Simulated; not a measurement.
# PbSe2: a trial structure relaxed, part 3 of 3

The task: take a trial cell of PbSe2 to zero force and stress.

DFT PBE, scalar-relativistic, plane waves, PAW. The steps go on from the part before.

## Step 4: Relaxation repeated from the relaxed cell

input.yaml reads:

```yaml
crystal:
  lattice:
    - [4.1309078227, 0.0, 0.0]
    - [0.0, 4.1309078227, 0.0]
    - [0.0, 0.0, 5.6815821746]
  atoms:
    - { symbol: Pb, position: [0.0, 0.0, 0.0] }
    - { symbol: Se, position: [0.0, 0.0, 0.5] }
    - { symbol: Se, position: [0.5, 0.5, 0.0] }
basis:
  ecutwfc: 420
kpoints:
  mp_grid: { grid: [12, 12, 8] }
hamiltonian:
  xc: pbe
scf:
  occupations: { method: gaussian, width: 0.1 }
output:
  forces: true
  stress: true
  eigenvalues: true
relax:
  adjacent_minimum: "off"
  f_tol: 0.01
  max_steps: 80
  cell: { stress_tol: 0.05 }
```

Run with:

```bash
dft run input.yaml --threads 1 --pin off --max-ram 2048MiB --backend cpu --events-out ev --progress --plain --runs-dir out
```

The program printed, cut to the lines that bear on the results:

```text
Warning: RAYON_NUM_THREADS=1 ignored (pool sized by the plan → 1); use --threads N
[...]
Pseudopotentials: kind: paw
Pseudopotential: Pb, paw, valence charge 14, recommended cutoff 420 eV (normal), Pb.paw
Pseudopotential: Se, paw, valence charge 16, recommended cutoff 420 eV (normal), Se.paw
Functional definition: PBE
[...]
Crystal: 3 atoms, lattice volume = 96.953 Å³
[...]
--- Relaxed structure (1 steps of the walk, 1 accepted, 1 SCFs on fresh bases) ---
  F+E_penalty+E_count = -22843.85074011 eV   max|allowed force component| = 5.752e-32 eV/Å   (the final SCF, on the basis selected at the relaxed cell)
  cell:  # Å, volume = 96.9528 Å³
    - [4.1309078227, 0.0, 0.0]
    - [0.0, 4.1309078227, 0.0]
    - [0.0, 0.0, 5.6815821746]
  atoms:
    - { symbol: Pb, position: [0.0, 0.0, 0.0] }
    - { symbol: Se, position: [0.0, 0.0, 0.49999999999999994] }
    - { symbol: Se, position: [0.5, 0.5, 0.0] }
```

Wall time 50 s (1 thread of Arm Neoverse V1, shared host); peak memory 0.56 GiB.

Relaxation path:

```
step  E - E(step 1) (eV/cell)  largest force component (eV/Å)  pressure (GPa)  volume (Å³)
   1                   0.0000                          0.0000            0.03        96.95
   2                   0.0000                          0.0000            0.03        96.95
```

Step 1 is the start. Step 2 repeats the geometry before it on a plane-wave basis chosen anew for that cell, so its energy need not be comparable with the rows above.

|  | before | after | change |
| --- | --- | --- | --- |
| a (Å) | 4.131 | 4.131 | 0.0 % |
| b (Å) | 4.131 | 4.131 | 0.0 % |
| c (Å) | 5.682 | 5.682 | 0.0 % |
| volume (Å³/atom) | 32.32 | 32.32 | 0.0 % |
| shortest distance (Å) | 2.841 | 2.841 | 0.0 % |
| space group (0.01 Å) | P4/mmm | P4/mmm | same |

The run keeps the 16 symmetry operations of the start, so it could not have lowered the symmetry.

## Step 5: A further run, with the input changed

input.yaml reads:

```yaml
crystal:
  lattice:
    - [4.1309078227, 0.0, 0.0]
    - [0.0, 4.1309078227, 0.0]
    - [0.0, 0.0, 5.6815821746]
  atoms:
    - { symbol: pb, position: [0.0, 0.0, 0.0] }
    - { symbol: Se, position: [0.0, 0.0, 0.5] }
    - { symbol: Se, position: [0.5, 0.5, 0.0] }
basis:
  ecutwfc: 420
kpoints:
  mp_grid: { grid: [12, 12, 8] }
hamiltonian:
  xc: pbe
scf:
  occupations: { method: gaussian, width: 0.1 }
  max_iter: 75
output:
  forces: true
  eigenvalues: true
  stress: true
```

Run with:

```bash
dft run input.yaml --threads 1 --pin off --max-ram 2048MiB --backend cpu --events-out ev --progress --plain --runs-dir out
```

The program printed:

```text
Error: YAML parse error: error: line 7 column 17: `pb` is not an element symbol (H … Og, case-exact)
 --> <input>:7:17
  |
5 |     - [0.0, 0.0, 5.6815821746]
6 |   atoms:
7 |     - { symbol: pb, position: [0.0, 0.0, 0.0] }
  |                 ^ `pb` is not an element symbol (H … Og, case-exact)
8 |     - { symbol: Se, position: [0.0, 0.0, 0.5] }
9 |     - { symbol: Se, position: [0.5, 0.5, 0.0] }
  |
```

It took 0.02 s on 1 thread of Arm Neoverse V1, shared host; peak memory 0.02 GiB.

## Step 6: Why it ended so

The run ended at the input check. The line that matters: «line 7 column 17: `pb` is not an element symbol (H … Og, case-exact)»

An atom's symbol is no element symbol as the program reads them.

Remedy: mend the symbol.

## Step 7: Outcome

This closing draws on all 3 parts. Changes of volume or cell count from the first structure of part 1.

```
                              quantity                                                                      value
symmetry at the end (tolerance 0.05 Å)                                               space group P4/mmm (No. 123)
                     conventional cell  a = 4.131 Å, b = 4.131 Å, c = 5.682 Å, α = 90.00°, β = 90.00°, γ = 90.00°
                                volume                                                              32.32 Å³/atom
              energy over the elements                                                              +0.24 eV/atom
                       gap on the mesh                                                               none (metal)
```

In words: The space group P4/mmm (No. 123) is kept, and the volume per atom shrinks by 15.4 % from the first guess. The formation energy is positive, so the separate elements lie lower. No finished test with a distortion of lower symmetry is shown, so the end may be a saddle point. Spin-orbit coupling is left out for Pb.
